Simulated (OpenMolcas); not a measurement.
**One shape, several levels: C7H8O (o-cresol)**

We compute a comparison of 3 runs (HF/ANO-S-MB, CASSCF(4,5)/ANO-S-VDZ, CASSCF(4,5)/ANO-S-VDZP) of C7H8O (o-cresol). 

The results are computed with OpenMolcas 26.06.

### 1 The molecule

C7H8O: 16 atoms, total charge 0, spin state singlet. SMILES: `Cc1ccccc1O`. The shape is that of a GFN2-xTB optimisation. This is one conformer, not always the lowest.

Bond lengths: C1–C2 1.496 Å, C2–C3 1.384 Å, C3–C4 1.386 Å, C4–C5 1.382 Å, C5–C6 1.384 Å, C2–C7 1.399 Å, C6–C7 1.387 Å, C7–O8 1.365 Å, C1–H9 1.089 Å, C1–H10 1.086 Å, C1–H11 1.089 Å, C3–H12 1.081 Å, C4–H13 1.079 Å, C5–H14 1.080 Å, C6–H15 1.083 Å, O8–H16 0.964 Å. Some angles: C1–C2–C3 122.3°, C1–C2–C7 119.3°, C3–C2–C7 118.3°, C2–C3–C4 121.4°, C3–C4–C5 119.7°, C4–C5–C6 119.9°, C5–C6–C7 120.3°, C2–C7–C6 120.4°, C2–C7–O8 117.9°, C6–C7–O8 121.7°.

### 2 The energy at HF/ANO-S-MB (run 1)

step1.inp reads:

```
* C7H8O Hartree-Fock
>>> EXPORT MOLCAS_PRINT=2

&gateway
 coord
 16
 angstrom
 C        1.101950      -1.871420       0.386730
 C        0.486870      -0.551140       0.043310
 C        1.158230       0.408380      -0.694880
 C        0.569830       1.624730      -1.002760
 C       -0.713580       1.895020      -0.568180
 C       -1.403930       0.950540       0.171790
 C       -0.812350      -0.266080       0.478190
 O       -1.465400      -1.218460       1.205460
 H        1.140550      -1.994690       1.467970
 H        2.106780      -1.949440      -0.018610
 H        0.491200      -2.681660      -0.009040
 H        2.162050       0.198520      -1.035330
 H        1.114220       2.356570      -1.579760
 H       -1.182900       2.839200      -0.800650
 H       -2.409810       1.156590       0.515740
 H       -2.343710      -0.896660       1.440010
 basis=ANO-S-MB
 group=NoSym

&seward

&scf
 prorbitals=0
```

The run is started by

```bash
$ export MOLCAS_MEM=1860
$ pymolcas step1.inp > step1.log
```

What it wrote:

```text
--- Start Module: gateway ---
[...]
--- Stop Module: gateway /rc=_RC_ALL_IS_WELL_ ---
--- Start Module: seward ---
[...]
      Basis functions           48
--- Stop Module: seward /rc=_RC_ALL_IS_WELL_ ---
[...]
--- Start Module: scf ---
[...]
       Convergence after  12 Iterations
[...]
::    Total SCF energy                               -343.9223320411
[...]
      Total spin, S                                     0.0000000000
[...]
      Total electronic charge=   58.000000
      Total            charge=   -0.000000
[...]
      Dipole Moment (debye):
      Origin of the operator (angstrom)=   -0.1639    0.0538    0.0466
                   X= -1.0987E+00               Y=  4.2315E-01               Z=  2.8519E-01           Total=  1.2114E+00
      Quadrupole Moment (debye*angstrom):
[...]
--- Stop Module: scf /rc=_RC_ALL_IS_WELL_ ---
[...]
```

Run time: 6.9 s. Hardware: 1 thread of Arm Neoverse N1, shared host; peak memory 0.38 GiB.

### 3 The energy at CASSCF(4,5)/ANO-S-VDZ (RICD fitting) (run 2)

step2.inp reads:

```
&GATEWAY
 COORD
 16
 angstrom
 C        1.101950      -1.871420       0.386730
 C        0.486870      -0.551140       0.043310
 C        1.158230       0.408380      -0.694880
 C        0.569830       1.624730      -1.002760
 C       -0.713580       1.895020      -0.568180
 C       -1.403930       0.950540       0.171790
 C       -0.812350      -0.266080       0.478190
 O       -1.465400      -1.218460       1.205460
 H        1.140550      -1.994690       1.467970
 H        2.106780      -1.949440      -0.018610
 H        0.491200      -2.681660      -0.009040
 H        2.162050       0.198520      -1.035330
 H        1.114220       2.356570      -1.579760
 H       -1.182900       2.839200      -0.800650
 H       -2.409810       1.156590       0.515740
 H       -2.343710      -0.896660       1.440010
 BASIS
 ANO-S-MB
 GROUP
 NoSym

&SEWARD

&RASSCF
 FILEORB
 $CurrDir/step1.ScfOrb
 SPIN
 1
 NACTEL
 4 0 0
 INACTIVE
 27
 RAS2
 5
 ORBLISTING
 Nothing
>>> COPY $Project.RunFile RUNFIL1
>>> COPY $Project.RasOrb INPORB

&GATEWAY
 COORD
 16
 angstrom
 C        1.101950      -1.871420       0.386730
 C        0.486870      -0.551140       0.043310
 C        1.158230       0.408380      -0.694880
 C        0.569830       1.624730      -1.002760
 C       -0.713580       1.895020      -0.568180
 C       -1.403930       0.950540       0.171790
 C       -0.812350      -0.266080       0.478190
 O       -1.465400      -1.218460       1.205460
 H        1.140550      -1.994690       1.467970
 H        2.106780      -1.949440      -0.018610
 H        0.491200      -2.681660      -0.009040
 H        2.162050       0.198520      -1.035330
 H        1.114220       2.356570      -1.579760
 H       -1.182900       2.839200      -0.800650
 H       -2.409810       1.156590       0.515740
 H       -2.343710      -0.896660       1.440010
 BASIS
 ANO-S-VDZ
 GROUP
 NoSym
 RICD

&SEWARD
>>> COPY $Project.RunFile RUNFIL2

&EXPBAS

&RASSCF
 FILEORB
 $Project.ExpOrb
 SPIN
 1
 NACTEL
 4 0 0
 INACTIVE
 27
 RAS2
 5
 ORBLISTING
 Nothing
 ORBAPPEAR
 Compact
```

The run is started by

```bash
$ export MOLCAS_MEM=1860
$ pymolcas step2.inp > step2.log
```

What it wrote:

```text
--- Start Module: gateway ---
[...]
--- Stop Module: gateway /rc=_RC_ALL_IS_WELL_ ---
[...]
      Basis functions           48
[...]
      Number of active orbitals                  5
[...]
      Spin quantum number                      0.0
[...]
      Active orbitals                            5
[...]
      Number of CSFs                            50
[...]
      Number of root(s) required                 1
[...]
      Convergence after 30 iterations
[...]
      printout of CI-coefficients larger than  0.05 for root  1
      energy=    -343.969106
      conf/sym  11111     Coeff  Weight
             1  22000  -0.96438 0.93003
             8  20200   0.08117 0.00659
             9  20ud0  -0.05985 0.00358
            10  20020   0.10958 0.01201
            14  ud200  -0.06337 0.00402
            16  ud020   0.06745 0.00455
[...]
      Natural orbitals and occupation numbers for root  1
      sym 1:   1.930426   1.927286   0.070948   0.065777   0.005563
      ************************************************************************************************************************
      *                                                    Final results                                                     *
[...]
::    RASSCF root number  1 Total energy:   -343.96910593
[...]
      Basis functions           88
[...]
--- Start Module: expbas ---
[...]
--- Stop Module: expbas /rc=_RC_ALL_IS_WELL_ ---
--- Start Module: rasscf ---
[...]
      Convergence after 18 iterations
[...]
      Natural orbitals and occupation numbers for root  1
      sym 1:   1.931829   1.932843   0.068119   0.060477   0.006732
      ************************************************************************************************************************
      *                                                    Final results                                                     *
[...]
::    RASSCF root number  1 Total energy:   -344.53431552
[...]
      Total electronic charge=   58.000000
      Total            charge=   -0.000000
[...]
      Dipole Moment (debye):
      Origin of the operator (angstrom)=   -0.1639    0.0538    0.0466
                   X= -8.2024E-01               Y=  1.1230E+00               Z= -1.6082E-01           Total=  1.3999E+00
      Quadrupole Moment (debye*angstrom):
[...]
--- Stop Module: rasscf /rc=_RC_ALL_IS_WELL_ ---
[...]
```

It took 17 s on 1 thread of Arm Neoverse N1, shared host; peak memory 0.38 GiB.

### 4 The energy at CASSCF(4,5)/ANO-S-VDZP (RICD fitting) (run 3)

step2.inp, as its differences from that of step 3:

```diff
@@ -1 +1,3 @@
+>>> EXPORT MOLCAS_PRINT=2
+
 &GATEWAY
@@ -20,6 +22,4 @@
  H       -2.343710      -0.896660       1.440010
- BASIS
- ANO-S-MB
- GROUP
- NoSym
+ BASIS=ANO-S-MB
+ GROUP=NoSym
 
@@ -28,14 +28,8 @@
 &RASSCF
- FILEORB
- $CurrDir/step1.ScfOrb
- SPIN
- 1
- NACTEL
- 4 0 0
- INACTIVE
- 27
- RAS2
- 5
- ORBLISTING
- Nothing
+ FILEORB=$CurrDir/step1.ScfOrb
+ SPIN=1
+ NACTEL=4 0 0
+ INACTIVE=27
+ RAS2=5
+ ORBLISTING=Nothing
 >>> COPY $Project.RunFile RUNFIL1
@@ -63,6 +57,4 @@
  H       -2.343710      -0.896660       1.440010
- BASIS
- ANO-S-VDZ
- GROUP
- NoSym
+ BASIS=ANO-S-VDZP
+ GROUP=NoSym
  RICD
@@ -75,15 +67,8 @@
 &RASSCF
- FILEORB
- $Project.ExpOrb
- SPIN
- 1
- NACTEL
- 4 0 0
- INACTIVE
- 27
- RAS2
- 5
- ORBLISTING
- Nothing
- ORBAPPEAR
- Compact
+ FILEORB=$Project.ExpOrb
+ SPIN=1
+ NACTEL=4 0 0
+ INACTIVE=27
+ RAS2=5
+ ORBLISTING=Nothing
+ ORBAPPEAR=Compact
```

The run is started by

```bash
$ export MOLCAS_MEM=1860
$ pymolcas step2.inp > step2.log
```

What it wrote:

```text
--- Start Module: gateway ---
[...]
--- Stop Module: gateway /rc=_RC_ALL_IS_WELL_ ---
[...]
      Basis functions           48
[...]
      Number of active orbitals                  5
[...]
      Spin quantum number                      0.0
[...]
      Active orbitals                            5
[...]
      Number of CSFs                            50
[...]
      Number of root(s) required                 1
[...]
      Convergence after 30 iterations
[...]
      printout of CI-coefficients larger than  0.05 for root  1
      energy=    -343.969106
      conf/sym  11111     Coeff  Weight
             1  22000  -0.96438 0.93003
             8  20200   0.08117 0.00659
             9  20ud0  -0.05985 0.00358
            10  20020   0.10958 0.01201
            14  ud200  -0.06337 0.00402
            16  ud020   0.06745 0.00455
[...]
      Natural orbitals and occupation numbers for root  1
      sym 1:   1.930426   1.927286   0.070948   0.065777   0.005563
      ************************************************************************************************************************
      *                                                    Final results                                                     *
[...]
::    RASSCF root number  1 Total energy:   -343.96910593
[...]
      Basis functions          152
[...]
--- Start Module: expbas ---
[...]
--- Stop Module: expbas /rc=_RC_ALL_IS_WELL_ ---
--- Start Module: rasscf ---
[...]
      Convergence after 20 iterations
[...]
      Natural orbitals and occupation numbers for root  1
      sym 1:   1.935028   1.936354   0.064862   0.056182   0.007574
      ************************************************************************************************************************
      *                                                    Final results                                                     *
[...]
::    RASSCF root number  1 Total energy:   -344.70629358
[...]
      Total electronic charge=   58.000000
      Total            charge=   -0.000000
[...]
      Dipole Moment (debye):
      Origin of the operator (angstrom)=   -0.1639    0.0538    0.0466
                   X= -7.6816E-01               Y=  5.5952E-01               Z=  7.7524E-02           Total=  9.5350E-01
      Quadrupole Moment (debye*angstrom):
[...]
--- Stop Module: rasscf /rc=_RC_ALL_IS_WELL_ ---
[...]
```

Run time: 65 s. Hardware: 1 thread of Arm Neoverse N1, shared host; peak memory 0.38 GiB.

### 5 The series

```
run                                  level  integral approximation      active rule  inactive  energy (Eh)  dipole moment (D) of the reference  wall time
  1                            HF/ANO-S-MB                    none                –         –  -343.922332                                1.21      6.9 s
  2   CASSCF(4,5)/ANO-S-VDZ (RICD fitting)                    RICD  frontier window        27  -344.534316                                1.40       17 s
  3  CASSCF(4,5)/ANO-S-VDZP (RICD fitting)                    RICD  frontier window        27  -344.706294                                0.95       65 s
```

### 6 Results

```
                                                     quantity          value
                  run 3, CASSCF(4,5)/ANO-S-VDZP: total energy  -344.70629 Eh
run 3, CASSCF(4,5)/ANO-S-VDZP: dipole moment (CASSCF density)         0.95 D
```

The dipole moment runs from 0.95 D (CASSCF(4,5)/ANO-S-VDZP) to 1.40 D (CASSCF(4,5)/ANO-S-VDZ). In run 1 the basis is minimal, so dipoles, gaps and forces are rough. All runs together took 89 s, the longest 65 s.
